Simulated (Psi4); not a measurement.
# As2 (SMILES [As]#[As]) at B3LYP/6-31G(d) (spherical functions)

Aim: the energy change on altering one bond length of As2 at B3LYP/6-31G* (spherical functions), from 2 runs. 

Program for the calculation: Psi4 1.11.

### Step 1. Starting point

As2: 2 atoms, total charge 0, spin state singlet. As SMILES, `[As]#[As]`. Geometry: relaxed at PBE0-D4/def2-TZVP.

Bond lengths: As1–As2 2.089 Å.

### Step 2. Energy and gradient at B3LYP/6-31G(d) (spherical functions)

The input, calc.in:

```
memory 2200 mb

molecule system {
  0 1
  As     0.000000     0.000000     0.002480
  As     0.000000     0.000000     2.091490
  symmetry c1
  no_reorient
  no_com
}

set globals {
  basis 6-31G*
  reference rks
  puream true
  e_convergence 1e-09
  d_convergence 1e-08
  scf_type pk
  dft_radial_points 99
  dft_spherical_points 590
}

energy_value, wavefunction = gradient("b3lyp", return_wfn=True)
oeprop(wavefunction, "MULLIKEN_CHARGES", "LOWDIN_CHARGES", "DIPOLE")
```

On the command line:

```bash
$ psi4 -n 1 calc.in calc.out
```

calc.out:

```text
Psi4 1.11 release

gradient() will perform analytic gradient computation.

   => Loading Basis Set <=

    Name: 6-31G*
    Role: ORBITAL
    Keyword: BASIS

         ---------------------------------------------------------
                                   SCF
                              RKS Reference
                        1 Threads,   2098 MiB Core
         ---------------------------------------------------------

  ==> Geometry <==

    Molecular point group: c1
    Full point group: C_inf_v

    Geometry (in Angstrom), charge = 0, multiplicity = 1:

       Center              X                  Y                   Z               Mass
    ------------   -----------------  -----------------  -----------------  -----------------
         AS           0.000000000000     0.000000000000     0.002480000000    74.921594570000
         AS           0.000000000000     0.000000000000     2.091490000000    74.921594570000

  Running in c1 symmetry.

  Rotational constants: A = ************  B =      0.05144  C =      0.05144 [cm^-1]
  Rotational constants: A = ************  B =   1542.04835  C =   1542.04835 [MHz]
  Nuclear repulsion =  275.859848645832244

  Charge       = 0
  Multiplicity = 1
  Electrons    = 66
  Nalpha       = 33
  Nbeta        = 33

  ==> Algorithm <==

  SCF Algorithm Type is PK.
  DIIS enabled.
  MOM disabled.
  Fractional occupation disabled.
  Guess Type is SAD.
  Energy threshold   = 1.00e-09
  Density threshold  = 1.00e-08
  Integral threshold = 1.00e-12

  ==> Primary Basis <==

  Basis Set: 6-31G*
    Blend: 6-31G*
    Number of shells: 24
    Number of basis functions: 64
    Number of Cartesian functions: 70
    Spherical Harmonics?: true
    Max angular momentum: 2

  ==> DFT Potential <==

   => LibXC <=

    Version 7.1.2

   => Composite Functional: B3LYP <=

    B3LYP Hyb-GGA Exchange-Correlation Functional

    Deriv               =              1
    GGA                 =           TRUE
    Meta                =          FALSE

    Exchange Hybrid     =           TRUE
    MP2 Hybrid          =          FALSE

   => Exchange Functionals <=

    0.0800   Slater exchange
    0.7200         Becke 88

   => Exact (HF) Exchange <=

    0.2000               HF

   => Correlation Functionals <=

    0.1900   Vosko, Wilk & Nusair (VWN5_RPA)
    0.8100   Lee, Yang & Parr

   => LibXC Density Thresholds  <==

    XC_HYB_GGA_XC_B3LYP:  1.00E-15

   => Molecular Quadrature <=

    Radial Scheme          =       TREUTLER
    Pruning Scheme         =           NONE
    Nuclear Scheme         =       TREUTLER

    Blocking Scheme        =         OCTREE
    BS radius alpha        =              1
    Pruning alpha          =              1
    Radial Points          =             99
    Spherical Points       =            590
    Total Points           =         105766
    Total Blocks           =            892
    Max Points             =            256
    Max Functions          =             59
    Weights Tolerance      =       1.00E-15

  ==> Integral Setup <==

  Using in-core PK algorithm.
   Calculation information:
      Number of atoms:                   2
      Number of AO shells:              24
      Number of primitives:             86
      Number of atomic orbitals:        70
      Number of basis functions:        64

      Integral cutoff                 1.00e-12
      Number of threads:                 1

  Performing in-core PK
  Using 4328480 doubles for integral storage.
  We computed 40076 shell quartets total.
  Whereas there are 45150 unique shell quartets.

  ==> DiskJK: Disk-Based J/K Matrices <==

    J tasked:                  Yes
    K tasked:                  Yes
    wK tasked:                  No
    Memory [MiB]:             1427
    Schwarz Cutoff:          1E-12

  Cached 100.0% of DFT collocation blocks in 0.143 [GiB].

  Minimum eigenvalue in the overlap matrix is 1.0472843169E-02.
  Reciprocal condition number of the overlap matrix is 3.0583656464E-03.
    Using symmetric orthogonalization.

  ==> Pre-Iterations <==

  SCF Guess: Superposition of Atomic Densities via on-the-fly atomic UHF (no occupation information).

   -------------------------
    Irrep   Nso     Nmo
   -------------------------
     A         64      64
   -------------------------
    Total      64      64
   -------------------------

  ==> Iterations <==

                        Total Energy        Delta E     RMS |[F,P]|

   @RKS iter SAD: -4464.81695840425891   -4.46482e+03   0.00000e+00
   @RKS iter   1: -4469.38094774855654   -4.56399e+00   5.46285e-02 ADIIS/DIIS
   @RKS iter   2: -4468.82943964046081    5.51508e-01   6.54667e-02 ADIIS/DIIS
   @RKS iter   3: -4471.26250038661783   -2.43306e+00   1.41704e-03 ADIIS/DIIS
   @RKS iter   4: -4471.26361861941223   -1.11823e-03   5.91745e-04 ADIIS/DIIS
   @RKS iter   5: -4471.26464411278630   -1.02549e-03   4.50425e-05 DIIS
   @RKS iter   6: -4471.26464796910750   -3.85632e-06   2.12242e-06 DIIS
   @RKS iter   7: -4471.26464798792585   -1.88184e-08   1.66443e-07 DIIS
   @RKS iter   8: -4471.26464798795860   -3.27418e-11   4.98556e-09 DIIS
  Energy and wave function converged.

  ==> Post-Iterations <==

   Electrons on quadrature grid:
      Ntotal   =   65.9999999923 ; deviation = -7.715e-09

    Orbital Energies [Eh]
    ---------------------

    Doubly Occupied:

       1A   -425.852808     2A   -425.852761     3A    -53.875219
       4A    -53.875142     5A    -48.165797     6A    -48.165797
       7A    -48.165789     8A    -48.165789     9A    -48.164285
      10A    -48.164252    11A     -7.026859    12A     -7.026681
      13A     -5.083594    14A     -5.083594    15A     -5.083484
      16A     -5.083484    17A     -5.080943    18A     -5.079640
      19A     -1.658218    20A     -1.652862    21A     -1.652862
      22A     -1.652831    23A     -1.652830    24A     -1.652089
      25A     -1.652089    26A     -1.647244    27A     -1.647244
      28A     -1.643473    29A     -0.669625    30A     -0.482225
      31A     -0.280117    32A     -0.265683    33A     -0.265683

    Virtual:

      34A     -0.102744    35A     -0.102744    36A      0.036276
      37A      0.137949    38A      0.195094    39A      0.221143
      40A      0.221143    41A      0.250769    42A      0.280045
      43A      0.280045    44A      0.363036    45A      0.398097
      46A      0.398097    47A      0.439685    48A      0.439685
      49A      0.560103    50A      0.560103    51A      0.669736
      52A      0.777427    53A      0.777427    54A      1.062283
      55A      3.699878    56A      3.699878    57A      3.743437
      58A      3.743437    59A      3.765745    60A      3.765745
      61A      3.832795    62A      3.864722    63A      3.864722
      64A      4.033236

    Final Occupation by Irrep:
              A
    DOCC [    33 ]
    NA   [    33 ]
    NB   [    33 ]

  @RKS Final Energy: -4471.26464798795860

   => Energetics <=

    Nuclear Repulsion Energy =            275.8598486458322441
    One-Electron Energy =               -6777.5079861923222779
    Two-Electron Energy =                2163.9825277456639014
    DFT Exchange-Correlation Energy =    -133.5990381871321233
    Empirical Dispersion Energy =           0.0000000000000000
    VV10 Nonlocal Energy =                  0.0000000000000000
    Total Energy =                      -4471.2646479879585968

Computation Completed

Properties will be evaluated at   0.000000,   0.000000,   0.000000 [a0]

Properties computed using the SCF density matrix

 Multipole Moments:

 ------------------------------------------------------------------------------------
     Multipole            Electronic (a.u.)      Nuclear  (a.u.)        Total (a.u.)
 ------------------------------------------------------------------------------------

 L = 1.  Multiply by 2.5417464519 to convert [e a0] to [Debye]
 Dipole X            :         -0.0000000            0.0000000           -0.0000000
 Dipole Y            :          0.0000000            0.0000000            0.0000000
 Dipole Z            :       -130.5819839          130.5819839            0.0000000
 Magnitude           :                                                    0.0000000

 ------------------------------------------------------------------------------------

	total time  =          2 seconds =       0.03 minutes

         ------------------------------------------------------------
                                   SCF GRAD
         ------------------------------------------------------------

  ==> Geometry <==

    Molecular point group: c1
    Full point group: C_inf_v

    Geometry (in Angstrom), charge = 0, multiplicity = 1:

       Center              X                  Y                   Z               Mass
    ------------   -----------------  -----------------  -----------------  -----------------
         AS           0.000000000000     0.000000000000     0.002480000000    74.921594570000
         AS           0.000000000000     0.000000000000     2.091490000000    74.921594570000

  Nuclear repulsion =  275.859848645832244

  ==> Basis Set <==

  Basis Set: 6-31G*
    Blend: 6-31G*
    Number of shells: 24
    Number of basis functions: 64
    Number of Cartesian functions: 70
    Spherical Harmonics?: true
    Max angular momentum: 2

  ==> DirectJKGrad: Integral-Direct SCF Gradients <==

    Gradient:                    1
    J tasked:                  Yes
    K tasked:                  Yes
    wK tasked:                  No
    Integrals threads:           1
    Schwarz Cutoff:          1E-12

  ==> DFT Potential <==

   => LibXC <=

    Version 7.1.2

   => Composite Functional: B3LYP <=

    B3LYP Hyb-GGA Exchange-Correlation Functional

    Deriv               =              1
    GGA                 =           TRUE
    Meta                =          FALSE

    Exchange Hybrid     =           TRUE
    MP2 Hybrid          =          FALSE

   => Exchange Functionals <=

    0.0800   Slater exchange
    0.7200         Becke 88

   => Exact (HF) Exchange <=

    0.2000               HF

   => Correlation Functionals <=

    0.1900   Vosko, Wilk & Nusair (VWN5_RPA)
    0.8100   Lee, Yang & Parr

   => LibXC Density Thresholds  <==

    XC_HYB_GGA_XC_B3LYP:  1.00E-15

   => Molecular Quadrature <=

    Radial Scheme          =       TREUTLER
    Pruning Scheme         =           NONE
    Nuclear Scheme         =       TREUTLER

    Blocking Scheme        =         OCTREE
    BS radius alpha        =              1
    Pruning alpha          =              1
    Radial Points          =             99
    Spherical Points       =            590
    Total Points           =         105766
    Total Blocks           =            892
    Max Points             =            256
    Max Functions          =             59
    Weights Tolerance      =       1.00E-15

  -Total Gradient:
     Atom            X                  Y                   Z
    ------   -----------------  -----------------  -----------------
       1       -0.000000000005     0.000000000001     0.016858680735
       2        0.000000000005    -0.000000000000    -0.016858680653

	total time  =          5 seconds =       0.08 minutes

Properties will be evaluated at   0.000000,   0.000000,   0.000000 [a0]
OEProp: No title given, name of density matrix used for the following properties is 'SCF density'

 Multipole Moments:

 ------------------------------------------------------------------------------------
     Multipole            Electronic (a.u.)      Nuclear  (a.u.)        Total (a.u.)
 ------------------------------------------------------------------------------------

 L = 1.  Multiply by 2.5417464519 to convert [e a0] to [Debye]
 Dipole X            :         -0.0000000            0.0000000           -0.0000000
 Dipole Y            :          0.0000000            0.0000000            0.0000000
 Dipole Z            :       -130.5819839          130.5819839            0.0000000
 Magnitude           :                                                    0.0000000

 ------------------------------------------------------------------------------------
  Mulliken Charges: (a.u.)
   Center  Symbol    Alpha    Beta     Spin     Total
       1    AS    16.50000 16.50000  0.00000 -0.00000
       2    AS    16.50000 16.50000  0.00000  0.00000

   Total alpha = 33.00000, Total beta = 33.00000, Total charge = -0.00000

  Lowdin Charges: (a.u.)
   Center  Symbol    Alpha    Beta     Spin     Total
       1    AS    16.50000 16.50000  0.00000 -0.00000
       2    AS    16.50000 16.50000  0.00000  0.00000

  Total alpha = 33.00000, Total beta = 33.00000, Total charge = -0.00000

    Psi4 run time: 0:00:07.38
```

It took 8.4 s on 1 thread of AMD EPYC 7R43 (Zen 3), shared host; peak memory 0.39 GiB.

(Part 1 of 2 ends here.)
